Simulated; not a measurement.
**Molecular dynamics of KClO2**

input.yaml

```yaml
accuracy: low
crystal:
  lattice:
    - [-6.206046, 0.0, 0.0]
    - [0.0, -6.443598, 0.0]
    - [0.0, 0.0, 7.449255]
  atoms:
    - { symbol: K, position: [0.5, 0.5, 0.0] }
    - { symbol: K, position: [0.5, 0.5, 0.5] }
    - { symbol: Cl, position: [0.0, 0.53139, 0.25] }
    - { symbol: Cl, position: [0.0, 0.46861, 0.75] }
    - { symbol: O, position: [0.2063, 0.6753, 0.25] }
    - { symbol: O, position: [0.7937, 0.3247, 0.75] }
    - { symbol: O, position: [0.2063, 0.3247, 0.75] }
    - { symbol: O, position: [0.7937, 0.6753, 0.25] }
    - { symbol: K, position: [0.0, 0.0, 0.0] }
    - { symbol: K, position: [0.0, 0.0, 0.5] }
    - { symbol: Cl, position: [0.5, 0.03139, 0.25] }
    - { symbol: Cl, position: [0.5, 0.96861, 0.75] }
    - { symbol: O, position: [0.7063, 0.1753, 0.25] }
    - { symbol: O, position: [0.2937, 0.8247, 0.75] }
    - { symbol: O, position: [0.7063, 0.8247, 0.75] }
    - { symbol: O, position: [0.2937, 0.1753, 0.25] }
basis:
  ecutwfc: 420.0
kpoints:
  mp_grid: { grid: [2, 2, 2] }
hamiltonian:
  xc: pbe
scf:
  occupations: { method: fermi_dirac, width: 0.05 }
  lower_state_search: "off"
md:
  timestep: 1
  n_steps: 200
  ensemble: nvt_langevin
  temperature: 900.0
  initial_velocities: maxwell_boltzmann
  seed: 144714
  friction: 0.02
```

Run as:

```bash
$ dft run input.yaml --threads 1 --pin off --max-ram 3072MiB --backend cpu --events-out ev --progress --plain --runs-dir out
```

It starts from an unrelaxed structure (largest force component 0.24 eV/Å).

Output, in part (step lines):

```
md step     0: t =     0.00 fs  T =   843.8 K  F+E_penalty+E_count = -14999.63234181 eV  E_kin = 1.745010 eV  (8 SCF iters)
md step     1: t =     1.00 fs  T =   807.4 K  F+E_penalty+E_count = -14999.63178511 eV  E_kin = 1.669841 eV  (9 SCF iters)
md step     2: t =     2.00 fs  T =   882.8 K  F+E_penalty+E_count = -14999.62478861 eV  E_kin = 1.825862 eV  (9 SCF iters)
md step     3: t =     3.00 fs  T =   856.8 K  F+E_penalty+E_count = -14999.61178942 eV  E_kin = 1.771950 eV  (9 SCF iters)
md step     4: t =     4.00 fs  T =   932.4 K  F+E_penalty+E_count = -14999.59282290 eV  E_kin = 1.928321 eV  (9 SCF iters)
md step     5: t =     5.00 fs  T =   881.4 K  F+E_penalty+E_count = -14999.56877380 eV  E_kin = 1.822894 eV  (7 SCF iters)
md step     6: t =     6.00 fs  T =   894.9 K  F+E_penalty+E_count = -14999.54050691 eV  E_kin = 1.850704 eV  (6 SCF iters)
md step     7: t =     7.00 fs  T =   827.4 K  F+E_penalty+E_count = -14999.51041467 eV  E_kin = 1.711193 eV  (7 SCF iters)
[... lines left out ...]
md step   199: t =   199.00 fs  T =   896.6 K  F+E_penalty+E_count = -14998.49286034 eV  E_kin = 1.854237 eV  (7 SCF iters)
md step   200: t =   200.00 fs  T =   890.9 K  F+E_penalty+E_count = -14998.48117879 eV  E_kin = 1.842597 eV  (9 SCF iters)
```

The steps, from the saved trajectory:

| time (fs) | T (K) | potential energy less start (eV) |
| --- | --- | --- |
| 0.0 | 844 | 0.000 |
| 6.0 | 895 | 0.092 |
| 12.0 | 778 | 0.241 |
| 18.0 | 815 | 0.280 |
| 24.0 | 506 | 0.458 |
| 30.0 | 437 | 0.633 |
| 36.0 | 391 | 0.716 |
| 42.0 | 436 | 0.669 |
| 48.0 | 565 | 0.695 |
| 54.0 | 387 | 0.813 |
| 60.0 | 539 | 1.027 |
| 66.0 | 491 | 1.120 |
| 72.0 | 478 | 1.180 |
| 78.0 | 655 | 1.136 |
| 84.0 | 715 | 1.173 |
| 90.0 | 782 | 1.344 |
| 96.0 | 950 | 1.302 |
| 102.0 | 1184 | 1.147 |
| 108.0 | 1017 | 1.301 |
| 114.0 | 753 | 1.462 |
| 120.0 | 710 | 1.419 |
| 126.0 | 727 | 1.367 |
| 132.0 | 660 | 1.542 |
| 138.0 | 808 | 1.483 |
| 144.0 | 999 | 1.504 |
| 150.0 | 703 | 1.576 |
| 156.0 | 884 | 1.455 |
| 162.0 | 1002 | 1.479 |
| 168.0 | 1019 | 1.447 |
| 174.0 | 1124 | 1.234 |
| 180.0 | 937 | 1.383 |
| 186.0 | 785 | 1.464 |
| 192.0 | 940 | 1.279 |
| 198.0 | 852 | 1.142 |

The run went to its last step. A run of 0.2 ps of so small a system gives no equilibrium averages. Limits of this set-up: low accuracy level.

Mean squared displacements from the first frame to the last, about the centre of mass: K 0.19 Å², Cl 0.05 Å², O 0.14 Å².

Last frame:

```xyz
16
Lattice="-6.2060 0.0000 0.0000 0.0000 -6.4436 0.0000 0.0000 0.0000 7.4493" Properties=species:S:1:pos:R:3
K -2.929 -3.171 0.339
K -2.770 -2.763 3.869
Cl 0.209 -3.360 2.006
Cl 0.244 -3.128 5.841
O -1.211 -4.191 2.113
O -4.502 -2.562 5.732
O -0.820 -1.964 5.908
O -4.758 -4.480 1.757
K 0.027 0.559 0.059
K -0.358 -0.205 3.749
Cl -3.280 -0.168 1.822
Cl -2.948 -6.095 5.645
O -4.586 -1.074 2.017
O -1.853 -5.043 5.321
O -4.367 -5.379 5.536
O -1.807 -0.986 1.788
```

Time of the run: 15 min on 1 thread of Intel(R) Xeon(R) Platinum 8488C (Sapphire Rapids), with other jobs on the host, peak memory 0.71 GiB.
